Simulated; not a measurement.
# Ta3W2: a closer look at a trial structure, part 2 of 4

This session takes a relaxed cell of Ta3W2 and sets out to see whether it has a gap, which orbitals make up the states near it and how charge is shared, tighten the relaxation, test it by its phonons and get its elastic tensor.

DFT PBE, scalar-relativistic, plane waves, PAW. Earlier steps stand in the parts before.

## 3. A stricter relaxation, on the response runs' mesh and smearing

File input.yaml:

```yaml
crystal:
  lattice:
    - [0.0, 2.3267022423, 11.4234113396]
    - [1.6245573845, 0.0, 11.4234113396]
    - [1.6245573845, 2.3267022423, 0.0]
  atoms:
    - { symbol: Ta, position: [0.802357566, 0.802357566, 0.197642434] }
    - { symbol: Ta, position: [0.197642434, 0.197642434, 0.802357566] }
    - { symbol: Ta, position: [0.0, 0.0, 0.0] }
    - { symbol: W, position: [0.5990224868, 0.5990224868, 0.4009775132] }
    - { symbol: W, position: [0.4009775132, 0.4009775132, 0.5990224868] }
basis:
  ecutwfc: 420
kpoints:
  mp_grid: { grid: [14, 14, 14] }
hamiltonian:
  xc: pbe
scf:
  occupations: { method: fermi_dirac, width: 0.15 }
output:
  forces: true
  stress: true
  eigenvalues: true
relax:
  adjacent_minimum: "off"
  f_tol: 0.001
  max_steps: 60
  cell: { stress_tol: 0.01 }
```

Run with:

```
> dft run input.yaml --threads 4 --pin off --max-ram 8192MiB --backend cpu --events-out ev --progress --plain --runs-dir out
```

What it wrote:

```text
Warning: RAYON_NUM_THREADS=4 ignored (pool sized by the plan → 4); use --threads N
basis.fft_grid_basis auto: the FFT boxes are laid along the combinations [[1, -1, 0], [0, 1, 0], [0, 0, 1]] of the cell's own vectors, 2.838, 11.538 and 2.838 Å long. The dense box has 20×80×20 points. Along the cell's own vectors, as sized, it would have 80×80×20, 4.00 times as many. basis.fft_grid_basis: typed keeps the cell's own vectors: state it where this run's energies or levels are differenced outside the engine with another run's, or held beside a run that keeps those vectors.
band count auto-derived: 42 (N_el = 67.0; filled up to band 34; 41 by the electrons, moments and atoms)
Engine: dft, aarch64-unknown-linux-gnu
Pseudopotentials: kind: paw
Pseudopotential: Ta, paw, valence charge 13, recommended cutoff 420 eV (normal), Ta.paw
Pseudopotential: W, paw, valence charge 14, recommended cutoff 420 eV (normal), W.paw
Functional definition: PBE
  parameter kappa = 0.804
  parameter beta = 0.06672455060314922
  exchange = pbe_x(kappa = kappa, mu = beta*pi^2/3)
  correlation = pbe_c(beta = beta)
Crystal: 5 atoms, lattice volume = 86.358 Å³
Basis set: ecut = 420 eV, 1689 PW (Γ), FFT grids on a1−a2, a2, a3, exchange–correlation on 40×160×40 points (8 copies of the dense FFT grid, shifted against one another)
Bands: 42, of which v1, the nominal top of the filled ones, is band 34 counted from 1 (33 counted from 0)
Symmetry: 8 space group operations
Space group: Fmmm (ITA 69), of the structure as read, at distance tolerance 4.4e-5 Å
k-points: 428 of 2744
Non-local potential: Ta, projectors of the file, l = 0: 3, l = 1: 2, l = 2: 2, l = 3: 1
Non-local potential: W, projectors of the file, l = 0: 3, l = 1: 2, l = 2: 2, l = 3: 1
PAW form: soft (Blöchl's): semilocal exchange-correlation on the pseudo side does not see the compensation charge
PAW one-centre angular grid: Ta, 590 points (default); XC on 64 Gauss nodes
PAW one-centre angular grid: W, 590 points (default); XC on 64 Gauss nodes
Initial density: superposition of atomic densities (neutral atoms: chi_scale 0, normalization atom), corrected by the library's trained network
Initial wavefunctions: pseudopotential atomic-orbital guess
Functional: x = pbe(κ = 0.804, μ = 0.2195149727645171), c = pbe(β = 0.06672455060314922)
SCF iter   1: F=—  HF=-50566.796677 eV  |F-HF|=—  |Δ(HF+E_count)|=         —  Δρ=4.55e-3  dr2=7.52e-2  ethr=1.77e-3  ⟨swp⟩=4.4  Hψ=66678  notcnv=0
preconditioner: auto → Kerker (q_TF=auto, 2.615 Å⁻¹)  [metal: Δε(μ)=0.003 eV  Ē_g=4.981 eV  σ=0.150 eV  W_gap=0.01  n_scr=24 (ndim 8)  ℏωp=20.8 eV  f_vac=0.000  D(μ)=4.33/eV (n_scr^D=44)]
SCF iter   2: F=—  HF=-50566.790344 eV  |F-HF|=—  |Δ(HF+E_count)|=   6.33e-3  Δρ=1.93e-3  dr2=7.12e-3  ethr=1.12e-4  ⟨swp⟩=1.0  Hψ=21400  notcnv=0
SCF iter   3: F=—  HF=-50566.789502 eV  |F-HF|=—  |Δ(HF+E_count)|=   8.41e-4  Δρ=8.08e-4  dr2=1.17e-3  ethr=1.06e-5  ⟨swp⟩=1.0  Hψ=17983  notcnv=0
SCF iter   4: F=—  HF=-50566.789290 eV  |F-HF|=—  |Δ(HF+E_count)|=   2.12e-4  Δρ=1.53e-4  dr2=4.31e-5  ethr=1.74e-6  ⟨swp⟩=2.0  Hψ=23064  notcnv=0
SCF iter   5: F=—  HF=-50566.789265 eV  |F-HF|=—  |Δ(HF+E_count)|=   2.52e-5  Δρ=4.71e-5  dr2=2.47e-6  ethr=6.43e-8  ⟨swp⟩=2.0  Hψ=23015  notcnv=0
SCF iter   6: F=—  HF=-50566.789265 eV  |F-HF|=—  |Δ(HF+E_count)|=   3.20e-7  Δρ=1.03e-5  dr2=2.48e-7  ethr=3.69e-9  ⟨swp⟩=2.0  Hψ=23868  notcnv=0
SCF iter   7: F=-50566.789265 eV  HF=-50566.789265 eV  |F-HF|=5.27e-9  |Δ(HF+E_count)|=   1.95e-8  Δρ=1.75e-6  dr2=6.35e-9  ethr=1.49e-10  ⟨swp⟩=5.2  Hψ=60955  notcnv=0
SCF 1 converged in 7 iterations: F = -50566.789265 eV  dr2 = 6.35e-9
relax step   1: F+E_penalty+E_count = -50566.78926472 eV  Δ(F+E_penalty+E_count) = +0.000e0 eV  max|allowed force component| = 4.455e-3 eV/Å  Δτ_max = 0.0000 Å  P = +0.459 GPa  Ω = 86.358 Å³  (7 SCF iters, dr2 threshold 1.00e-7 eV, accepted)
Crystal: 5 atoms, lattice volume = 87.124 Å³
Basis set: ecut = 420 eV, 1709 PW (Γ), FFT grids on a1−a2, a2, a3, exchange–correlation on 40×160×40 points (8 copies of the dense FFT grid, shifted against one another)
Initial density: handed on by an earlier stage of this run
Initial wavefunctions: those handed on with the density
iter 1 solved again at ethr=1.07e-4 eV; its pass at ethr=3.10e-3 eV (dr2=7.18e-2 eV) is discarded
SCF iter   1: F=—  HF=-50566.789168 eV  |F-HF|=—  |Δ(HF+E_count)|=         —  Δρ=2.26e-3  dr2=7.18e-2  ethr=1.07e-4  ⟨swp⟩=1.0  Hψ=65974  notcnv=0
preconditioner: auto → Kerker (q_TF=auto, 2.611 Å⁻¹)  [metal: Δε(μ)=0.003 eV  Ē_g=4.945 eV  σ=0.150 eV  W_gap=0.01  n_scr=24 (ndim 8)  ℏωp=20.7 eV  f_vac=0.000  D(μ)=4.40/eV (n_scr^D=44)]
SCF iter   2: F=—  HF=-50566.786753 eV  |F-HF|=—  |Δ(HF+E_count)|=   2.42e-3  Δρ=7.27e-4  dr2=4.97e-3  ethr=1.07e-4  ⟨swp⟩=1.0  Hψ=17980  notcnv=0
SCF iter   3: F=—  HF=-50566.786494 eV  |F-HF|=—  |Δ(HF+E_count)|=   2.59e-4  Δρ=3.36e-4  dr2=4.51e-4  ethr=7.41e-6  ⟨swp⟩=1.0  Hψ=17976  notcnv=0
SCF iter   4: F=—  HF=-50566.786420 eV  |F-HF|=—  |Δ(HF+E_count)|=   7.42e-5  Δρ=8.48e-5  dr2=1.71e-5  ethr=6.73e-7  ⟨swp⟩=2.2  Hψ=21613  notcnv=0
SCF iter   5: F=—  HF=-50566.786418 eV  |F-HF|=—  |Δ(HF+E_count)|=   2.11e-6  Δρ=2.75e-5  dr2=8.29e-7  ethr=2.55e-8  ⟨swp⟩=2.0  Hψ=22744  notcnv=0
SCF iter   6: F=-50566.786418 eV  HF=-50566.786418 eV  |F-HF|=5.54e-8  |Δ(HF+E_count)|=   1.09e-7  Δρ=4.20e-6  dr2=6.17e-8  ethr=7.46e-10  ⟨swp⟩=5.9  Hψ=66629  notcnv=0
SCF 2 converged in 6 iterations: F = -50566.786418 eV  dr2 = 6.17e-8
relax step   2: F+E_penalty+E_count = -50566.78641775 eV  Δ(F+E_penalty+E_count) = +2.847e-3 eV  max|allowed force component| = 2.163e-2 eV/Å  Δτ_max = 0.0033 Å  P = -1.566 GPa  Ω = 87.124 Å³  energy of the carried Pulay correction = -2.958e-4 eV  (6 SCF iters, dr2 threshold 5.00e-7 eV, rejected (line search))
Crystal: 5 atoms, lattice volume = 86.548 Å³
iter 1 solved again at ethr=6.34e-5 eV; its pass at ethr=3.10e-3 eV (dr2=4.25e-2 eV) is discarded
SCF iter   1: F=—  HF=-50566.791372 eV  |F-HF|=—  |Δ(HF+E_count)|=         —  Δρ=1.75e-3  dr2=4.25e-2  ethr=6.34e-5  ⟨swp⟩=1.0  Hψ=65767  notcnv=0
preconditioner: auto → Kerker (q_TF=auto, 2.614 Å⁻¹)  [metal: Δε(μ)=0.003 eV  Ē_g=4.977 eV  σ=0.150 eV  W_gap=0.01  n_scr=24 (ndim 8)  ℏωp=20.7 eV  f_vac=0.000  D(μ)=4.36/eV (n_scr^D=44)]
SCF iter   2: F=—  HF=-50566.789871 eV  |F-HF|=—  |Δ(HF+E_count)|=   1.50e-3  Δρ=5.18e-4  dr2=3.00e-3  ethr=6.34e-5  ⟨swp⟩=1.0  Hψ=17980  notcnv=0
SCF iter   3: F=—  HF=-50566.789721 eV  |F-HF|=—  |Δ(HF+E_count)|=   1.51e-4  Δρ=2.45e-4  dr2=2.71e-4  ethr=4.47e-6  ⟨swp⟩=1.0  Hψ=17976  notcnv=0
SCF iter   4: F=—  HF=-50566.789687 eV  |F-HF|=—  |Δ(HF+E_count)|=   3.34e-5  Δρ=6.40e-5  dr2=9.59e-6  ethr=4.04e-7  ⟨swp⟩=2.2  Hψ=21615  notcnv=0
SCF iter   5: F=—  HF=-50566.789667 eV  |F-HF|=—  |Δ(HF+E_count)|=   2.00e-5  Δρ=2.00e-5  dr2=4.39e-7  ethr=1.43e-8  ⟨swp⟩=2.0  Hψ=22998  notcnv=0
SCF iter   6: F=—  HF=-50566.789667 eV  |F-HF|=—  |Δ(HF+E_count)|=   5.97e-7  Δρ=3.15e-6  dr2=3.37e-8  ethr=6.55e-10  ⟨swp⟩=2.0  Hψ=23525  notcnv=0
SCF iter   7: F=—  HF=-50566.789667 eV  |F-HF|=—  |Δ(HF+E_count)|=   1.10e-9  Δρ=8.80e-7  dr2=1.89e-9  ethr=5.03e-11  ⟨swp⟩=1.4  Hψ=18287  notcnv=0
SCF iter   8: F=—  HF=-50566.789667 eV  |F-HF|=—  |Δ(HF+E_count)|=  1.31e-10  Δρ=1.60e-7  dr2=7.26e-11  ethr=2.81e-12  ⟨swp⟩=1.5  Hψ=18860  notcnv=0
SCF iter   9: F=-50566.789667 eV  HF=-50566.789667 eV  |F-HF|=2.91e-11  |Δ(HF+E_count)|=  3.64e-11  Δρ=2.33e-8  dr2=1.62e-12  ethr=1.00e-12  ⟨swp⟩=5.3  Hψ=80423  notcnv=0
SCF 3 converged in 9 iterations: F = -50566.789667 eV  dr2 = 1.62e-12
relax step   3: F+E_penalty+E_count = -50566.78966685 eV  Δ(F+E_penalty+E_count) = -4.021e-4 eV  max|allowed force component| = 6.047e-3 eV/Å  Δτ_max = 0.0005 Å  P = -0.061 GPa  Ω = 86.548 Å³  energy of the carried Pulay correction = -7.369e-5 eV  (9 SCF iters, accepted)
Crystal: 5 atoms, lattice volume = 86.544 Å³
iter 1 solved again at ethr=1.42e-7 eV; its pass at ethr=3.10e-3 eV (dr2=9.52e-5 eV) is discarded
SCF iter   1: F=—  HF=-50566.789734 eV  |F-HF|=—  |Δ(HF+E_count)|=         —  Δρ=1.54e-4  dr2=9.90e-5  ethr=1.42e-7  ⟨swp⟩=2.1  Hψ=77700  notcnv=0
preconditioner: auto → Kerker (q_TF=auto, 2.614 Å⁻¹)  [metal: Δε(μ)=0.007 eV  Ē_g=4.977 eV  σ=0.150 eV  W_gap=0.01  n_scr=24 (ndim 8)  ℏωp=20.7 eV  f_vac=0.000  D(μ)=4.36/eV (n_scr^D=44)]
SCF iter   2: F=—  HF=-50566.789712 eV  |F-HF|=—  |Δ(HF+E_count)|=   2.13e-5  Δρ=6.57e-5  dr2=6.96e-6  ethr=1.42e-7  ⟨swp⟩=1.1  Hψ=18058  notcnv=0
SCF iter   3: F=—  HF=-50566.789706 eV  |F-HF|=—  |Δ(HF+E_count)|=   6.72e-6  Δρ=2.83e-5  dr2=1.63e-6  ethr=1.04e-8  ⟨swp⟩=1.2  Hψ=18160  notcnv=0
SCF iter   4: F=—  HF=-50566.789705 eV  |F-HF|=—  |Δ(HF+E_count)|=   2.71e-7  Δρ=7.42e-6  dr2=7.92e-8  ethr=2.43e-9  ⟨swp⟩=2.0  Hψ=21883  notcnv=0
SCF iter   5: F=-50566.789705 eV  HF=-50566.789705 eV  |F-HF|=1.80e-9  |Δ(HF+E_count)|=   1.70e-8  Δρ=2.20e-6  dr2=3.64e-9  ethr=1.11e-10  ⟨swp⟩=4.2  Hψ=54483  notcnv=0
SCF 4 converged in 5 iterations: F = -50566.789705 eV  dr2 = 3.64e-9
relax step   4: F+E_penalty+E_count = -50566.78970545 eV  Δ(F+E_penalty+E_count) = -3.860e-5 eV  max|allowed force component| = 3.515e-3 eV/Å  Δτ_max = 0.0002 Å  P = -0.054 GPa  Ω = 86.544 Å³  energy of the carried Pulay correction = -7.194e-5 eV  (5 SCF iters, dr2 threshold 7.43e-8 eV, accepted)
Crystal: 5 atoms, lattice volume = 86.522 Å³
iter 1 solved again at ethr=4.62e-7 eV; its pass at ethr=3.10e-3 eV (dr2=3.09e-4 eV) is discarded
SCF iter   1: F=—  HF=-50566.789768 eV  |F-HF|=—  |Δ(HF+E_count)|=         —  Δρ=2.14e-4  dr2=3.14e-4  ethr=4.62e-7  ⟨swp⟩=2.2  Hψ=77845  notcnv=0
preconditioner: auto → Kerker (q_TF=auto, 2.614 Å⁻¹)  [metal: Δε(μ)=0.009 eV  Ē_g=4.978 eV  σ=0.150 eV  W_gap=0.01  n_scr=24 (ndim 8)  ℏωp=20.7 eV  f_vac=0.000  D(μ)=4.36/eV (n_scr^D=44)]
SCF iter   2: F=—  HF=-50566.789756 eV  |F-HF|=—  |Δ(HF+E_count)|=   1.16e-5  Δρ=7.87e-5  dr2=1.95e-5  ethr=4.62e-7  ⟨swp⟩=1.0  Hψ=18002  notcnv=0
SCF iter   3: F=—  HF=-50566.789731 eV  |F-HF|=—  |Δ(HF+E_count)|=   2.57e-5  Δρ=3.63e-5  dr2=4.03e-6  ethr=2.91e-8  ⟨swp⟩=1.2  Hψ=18069  notcnv=0
SCF iter   4: F=—  HF=-50566.789730 eV  |F-HF|=—  |Δ(HF+E_count)|=   5.51e-7  Δρ=1.21e-5  dr2=2.21e-7  ethr=6.01e-9  ⟨swp⟩=2.0  Hψ=21466  notcnv=0
SCF iter   5: F=-50566.789730 eV  HF=-50566.789730 eV  |F-HF|=5.47e-9  |Δ(HF+E_count)|=   5.11e-8  Δρ=3.31e-6  dr2=9.65e-9  ethr=4.41e-11  ⟨swp⟩=5.2  Hψ=59082  notcnv=0
SCF 5 converged in 5 iterations: F = -50566.789730 eV  dr2 = 9.65e-9
relax step   5: F+E_penalty+E_count = -50566.78973006 eV  Δ(F+E_penalty+E_count) = -2.461e-5 eV  max|allowed force component| = 3.044e-4 eV/Å  Δτ_max = 0.0004 Å  P = -0.003 GPa  Ω = 86.522 Å³  energy of the carried Pulay correction = -6.366e-5 eV  (5 SCF iters, dr2 threshold 2.96e-8 eV, accepted)
Crystal: 5 atoms, lattice volume = 86.521 Å³
iter 1 solved again at ethr=2.19e-10 eV; its pass at ethr=3.10e-3 eV (dr2=1.47e-7 eV) is discarded
SCF iter   1: F=—  HF=-50566.789750 eV  |F-HF|=—  |Δ(HF+E_count)|=         —  Δρ=1.53e-5  dr2=1.13e-7  ethr=2.19e-10  ⟨swp⟩=3.1  Hψ=87984  notcnv=0
preconditioner: auto → Kerker (q_TF=auto, 2.614 Å⁻¹)  [metal: Δε(μ)=0.008 eV  Ē_g=4.978 eV  σ=0.150 eV  W_gap=0.01  n_scr=24 (ndim 8)  ℏωp=20.7 eV  f_vac=0.000  D(μ)=4.36/eV (n_scr^D=44)]
SCF iter   2: F=—  HF=-50566.789731 eV  |F-HF|=—  |Δ(HF+E_count)|=   1.91e-5  Δρ=8.79e-6  dr2=2.95e-8  ethr=1.69e-10  ⟨swp⟩=1.3  Hψ=18257  notcnv=0
SCF iter   3: F=—  HF=-50566.789731 eV  |F-HF|=—  |Δ(HF+E_count)|=  7.42e-10  Δρ=2.43e-6  dr2=4.25e-9  ethr=4.40e-11  ⟨swp⟩=1.0  Hψ=17977  notcnv=0
SCF iter   4: F=-50566.789731 eV  HF=-50566.789731 eV  |F-HF|=7.28e-11  |Δ(HF+E_count)|=  2.91e-10  Δρ=3.68e-7  dr2=1.18e-10  ethr=1.00e-12  ⟨swp⟩=3.7  Hψ=62704  notcnv=0
SCF 6 converged in 4 iterations: F = -50566.789731 eV  dr2 = 1.18e-10
relax step   6: F+E_penalty+E_count = -50566.78973112 eV  Δ(F+E_penalty+E_count) = -1.062e-6 eV  max|allowed force component| = 6.028e-5 eV/Å  Δτ_max = 0.0000 Å  P = -0.000 GPa  Ω = 86.521 Å³  energy of the carried Pulay correction = -6.324e-5 eV  (4 SCF iters, dr2 threshold 4.00e-10 eV, accepted)
Initial wavefunctions: pseudopotential atomic-orbital guess (no wavefunctions were taken with the density)
iter 1 solved again at ethr=3.80e-9 eV; its pass at ethr=3.10e-3 eV (dr2=2.54e-6 eV) is discarded
SCF iter   1: F=—  HF=-50566.789804 eV  |F-HF|=—  |Δ(HF+E_count)|=         —  Δρ=7.49e-5  dr2=1.03e-7  ethr=3.80e-9  ⟨swp⟩=4.1  Hψ=124048  notcnv=0
SCF iter   2: F=—  HF=-50566.789791 eV  |F-HF|=—  |Δ(HF+E_count)|=   1.28e-5  Δρ=3.80e-5  dr2=2.67e-8  ethr=1.54e-10  ⟨swp⟩=1.2  Hψ=18201  notcnv=0
SCF iter   3: F=—  HF=-50566.789793 eV  |F-HF|=—  |Δ(HF+E_count)|=   2.14e-6  Δρ=2.92e-7  dr2=1.05e-10  ethr=3.98e-11  ⟨swp⟩=1.0  Hψ=17976  notcnv=0
SCF iter   4: F=—  HF=-50566.789793 eV  |F-HF|=—  |Δ(HF+E_count)|=    0.00e0  Δρ=1.27e-7  dr2=4.20e-12  ethr=1.00e-12  ⟨swp⟩=1.3  Hψ=18251  notcnv=0
SCF iter   5: F=-50566.789793 eV  HF=-50566.789793 eV  |F-HF|=7.28e-12  |Δ(HF+E_count)|=  1.46e-11  Δρ=3.59e-8  dr2=1.15e-12  ethr=1.00e-12  ⟨swp⟩=6.0  Hψ=72189  notcnv=0
SCF 7 converged in 5 iterations: F = -50566.789793 eV  dr2 = 1.15e-12
relax step   7: F+E_penalty+E_count = -50566.78979315 eV  Δ(F+E_penalty+E_count) = -6.203e-5 eV  max|allowed force component| = 7.552e-5 eV/Å  Δτ_max = 0.0000 Å  P = +0.000 GPa  Ω = 86.521 Å³  stress off target by 9.66e-4 GPa  SCF on the basis re-selected at this cell (its energy is not comparable with the rows above)  (5 SCF iters)
basis re-selected at this cell: Δ(F+E_penalty+E_count) = -6.203e-5 eV, ΔP = +0.000 GPa vs the last step (what re-selecting the basis moved, of the pressure what is left beyond the Pulay correction that the steps carried, after the strain that the cell walked since its last selection, with what the two solves' SCF thresholds leave and, on support functions, any second-order correction that the steps lacked; it is no measure of the basis error at this ecutwfc). This SCF's stress stands 9.66e-4 GPa from its target on what of the cell is left free (relax.cell.stress_tol is 1.00e-2 GPa) and its largest allowed force component is 7.55e-5 eV/Å (relax.f_tol is 1.00e-3 eV/Å): within both
SCF converged after 5 iterations
Free energy (F): -50566.789793 eV
Harris-Foulkes:  -50566.789793 eV  (|F-HF|=7.28e-12)
Internal energy: -50566.466406 eV  (E = F + TS)
E sigma→0 (E₀):  -50566.628099 eV
Entropy (-TS):   -0.323387 eV (-64.677 meV/atom)
Fermi energy:    19.693194 eV
--- Per-component energies (eV) ---
  E_band       = -496.271227
  E_kinetic    = 1996.255045
  E_local      = -2938.507606  (includes V_loc(G=0)·N_el)
  E_nonlocal   = 46.534138
  E_hartree    = 1038.951133
  E_xc         = -1188.707694
  E_vxc        = -1089.041944  (∫ρ·V_xc dr)
  E_paw        = -42315.228966  (= ΣΔE_a)
  E_vpaw       = -589.413459  (= ΣTr[D̂ρ^β])
  E_aug_tail   = 0.000314  (compensation charges beyond the density's cutoff)
  E_ewald      = -7205.762769
  E_smearing   = -0.323387  (= −TS)
  E_closure    = 0.000000  (closes the sum)
  Σ components = -50566.789793   (vs F -50566.789793, Δ=0.00e0)
--- Forces (eV/Å), atoms counted from 1 ---
  atom   1  Ta     0.00000000     0.00000000     0.00007552
  atom   2  Ta     0.00000000     0.00000000    -0.00007552
  atom   3  Ta     0.00000000     0.00000000     0.00000000
  atom   4  W      0.00000000     0.00000000     0.00000529
  atom   5  W      0.00000000     0.00000000    -0.00000529
  max |Σ_I F_I| component: 1.69e-21 eV/Å
--- Stress (GPa, compression-positive) ---
        0.000824       0.000000       0.000000
        0.000000      -0.000966       0.000000
        0.000000       0.000000       0.000902
  P = ⅓ Tr σ = 0.0003 GPa (0.003 kbar)
--- Band table (eV; the first three rows and the last of 428) ---
  k-point 0: bands = ["-53.7065", "-53.7063", "-47.3837", "-47.3705", "-47.3211", "-18.0321", "-17.9971", "-17.6901", "-17.6866", "-17.5329", "-17.5329", "-14.2090", "-13.9661", "-13.6628", "-13.5883", "-13.5550", "-13.4327", "-13.3685", "-13.3208", "-13.3193", "11.3783", "12.8725", "13.2138", "14.7557", "14.9461", "17.5811", "17.7878", "19.0699", "19.2396", "19.3374", "19.5062", "19.6508", "19.8174", "20.1172", "20.1788", "20.3413", "20.9588", "21.7251", "22.1645", "22.3675", "22.4739", "22.5568"]
  k-point 1: bands = ["-53.7044", "-53.7042", "-47.3804", "-47.3667", "-47.3185", "-18.0258", "-17.9933", "-17.7092", "-17.7071", "-17.5512", "-17.5511", "-14.2001", "-13.9606", "-13.6849", "-13.5911", "-13.5807", "-13.4606", "-13.3931", "-13.3461", "-13.3421", "11.5537", "12.9954", "13.3911", "14.9241", "15.1177", "17.6050", "17.8084", "19.0471", "19.0988", "19.2925", "19.3171", "19.5842", "19.8050", "19.8521", "20.1216", "20.1960", "21.3079", "21.6313", "22.1898", "22.3540", "22.4930", "22.5325"]
  k-point 2: bands = ["-53.6982", "-53.6980", "-47.3713", "-47.3558", "-47.3112", "-18.0084", "-17.9829", "-17.7814", "-17.7797", "-17.5844", "-17.5840", "-14.1758", "-13.9463", "-13.7598", "-13.6790", "-13.6050", "-13.5680", "-13.4349", "-13.3960", "-13.3723", "12.0582", "13.3446", "13.8572", "15.3862", "15.5859", "17.6362", "17.8281", "18.7406", "18.8896", "18.9733", "19.1407", "19.2432", "19.4394", "19.5998", "19.7457", "20.6302", "21.5496", "21.9029", "22.1564", "22.2834", "22.4726", "22.9049"]
  k-point 427: bands = ["-53.7065", "-53.7063", "-47.3836", "-47.3705", "-47.3211", "-18.0340", "-17.9951", "-17.6902", "-17.6866", "-17.5329", "-17.5329", "-14.2173", "-13.9513", "-13.6695", "-13.5893", "-13.5538", "-13.4330", "-13.3685", "-13.3208", "-13.3193", "11.7342", "11.9398", "14.2558", "14.4256", "14.8839", "17.5165", "17.9198", "18.7801", "18.8901", "19.5079", "19.7094", "19.7595", "19.8614", "19.8961", "19.9160", "20.3239", "21.2390", "21.9801", "22.1093", "22.4840", "22.5465", "23.1543"]
--- Relaxed structure (6 steps of the walk, 5 accepted, 1 SCFs on fresh bases) ---
  F+E_penalty+E_count = -50566.78979315 eV   max|allowed force component| = 7.552e-5 eV/Å   (the final SCF, on the basis selected at the relaxed cell)
  cell:  # Å, volume = 86.5211 Å³
    - [0.0, 2.3237263807406383, 11.452033360020543]
    - [1.6256395786341926, 0.0, 11.452033360020543]
    - [1.6256395786341926, 2.3237263807406383, 0.0]
  atoms:
    - { symbol: Ta, position: [0.8023550607041563, 0.8023550607041565, 0.1976449392958436] }
    - { symbol: Ta, position: [0.19764493929584329, 0.1976449392958434, 0.8023550607041566] }
    - { symbol: Ta, position: [8.897863400765465e-22, 8.897863400765465e-22, -8.897863400765465e-22] }
    - { symbol: W, position: [0.5990013277642625, 0.5990013277642627, 0.4009986722357374] }
    - { symbol: W, position: [0.40099867223573726, 0.4009986722357374, 0.5990013277642627] }
```

Wall time 2 min (4 threads of Arm Neoverse V2, shared host); peak memory 1.3 GiB.

Step by step:

```
step  E - E(step 1) (eV/cell)  largest force component (eV/Å)  pressure (GPa)  volume (Å³)
   1                   0.0000                          0.0045            0.46        86.36
   2                   0.0028                          0.0216           -1.57        87.12
   3                  -0.0004                          0.0060           -0.06        86.55
   4                  -0.0004                          0.0035           -0.05        86.54
   5                  -0.0005                          0.0003            0.00        86.52
   6                  -0.0005                          0.0001            0.00        86.52
   7                  -0.0005                          0.0001            0.00        86.52
```

Step 1 is the start. Step 7 repeats the geometry before it on a plane-wave basis chosen anew for that cell, so its energy need not be comparable with the rows above. Step 2 was tried and not accepted.

Lengths and angles in the start's conventional setting:

|  | before | after | change |
| --- | --- | --- | --- |
| a (Å) | 3.249 | 3.251 | +0.1 % |
| b (Å) | 4.653 | 4.647 | -0.1 % |
| c (Å) | 22.847 | 22.904 | +0.3 % |
| volume (Å³/atom) | 17.27 | 17.30 | +0.2 % |
| shortest distance (Å) | 2.778 | 2.783 | +0.2 % |
| space group (0.01 Å) | Fmmm | Fmmm | same |

Forces and stress were held to the start's 8 operations: a distortion of lower symmetry was not tested.

(Part 2 of 4 ends here.)
